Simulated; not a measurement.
**1T monolayer HfS2, cell of 3 atoms**

Aim: the perfect cell at several levels of theory (PBEsol, HSE06 and r²SCAN), as the reference that defects and stacks are counted from.

All numbers are computed with an electronic-structure code (PAW, plane waves).

**1. The system as built**

3 atoms (1 Hf, 2 S); a = 3.597 Å, b = 3.597 Å, c = 18.000 Å, α = 90.00°, β = 90.00°, γ = 120.00°.

Plan of the steps: (2) PBEsol single point at a 9×9×1 mesh, on 7 threads of Arm Neoverse-V2; (3) HSE06 single point at a 9×9×1 mesh, on 7 threads of Arm Neoverse-V2; (4) r²SCAN single point at a 9×9×1 mesh, on 7 threads of Arm Neoverse-V2.

As a file:

```xyz
3
Lattice="3.5972 0.0000 0.0000 -1.7986 3.1152 0.0000 0.0000 0.0000 18.0000" Properties=species:S:1:pos:R:3 pbc="T T T"
Hf    0.0000    0.0000    9.0000
S     0.0000    2.0768   10.4457
S     1.7986    1.0384    7.5543
```

**2. Single point with PBEsol**

Contents of in.yaml:

```yaml
crystal:
  lattice:
    - [3.597152, 0.000000, 0.000000]
    - [-1.798576, 3.115225, 0.000000]
    - [0.000000, 0.000000, 18.000000]
  atoms:
    - { symbol: Hf, position: [0.000000, 0.000000, 0.500000] }
    - { symbol: S, position: [0.333333, 0.666667, 0.580315] }
    - { symbol: S, position: [0.666667, 0.333333, 0.419685] }
kpoints:
  mp_grid: { grid: [9, 9, 1] }
  band_path: { path: [VBM, CBM], npoints: 2 }
hamiltonian:
  xc: pbesol
scf:
  occupations: { method: fermi_dirac, width: 0.01 }
output:
  forces: true
  eigenvalues: true
  stress: true
  populations: true
```

**3. HSE06 on the same atoms**

Edit in.yaml of step 2 so:

```diff
@@ -13,3 +13,3 @@
 hamiltonian:
-  xc: pbesol
+  xc: hse06
 scf:
@@ -19,3 +19,2 @@
   eigenvalues: true
-  stress: true
   populations: true
```

**4. r²SCAN single point**

Edit in.yaml of step 3 so:

```diff
@@ -13,3 +13,3 @@
 hamiltonian:
-  xc: hse06
+  xc: r2scan
 scf:
```

Before running it: what results should come out? Wanted: for each run, top filled to lowest empty; gap over the zone; energy; pressure.

**Answer**, as computed:

```
 level                     time  top filled to lowest empty (eV)  gap over the zone (eV)  energy (eV/atom)  pressure (GPa)
PBEsol    1.4 s (7 CPU threads)                             1.12                    1.10        -5790.8463            0.00
 HSE06  5.5 min (7 CPU threads)                             2.04                    2.02        -5843.9577               -
r²SCAN    3.4 s (7 CPU threads)                             1.55                    1.53        -5850.0142               -
```

**What this shows.** At the same k points, PBEsol gives a spacing 0.92 eV smaller and r²SCAN gives a spacing 0.49 eV smaller than the 2.04 eV of HSE06.
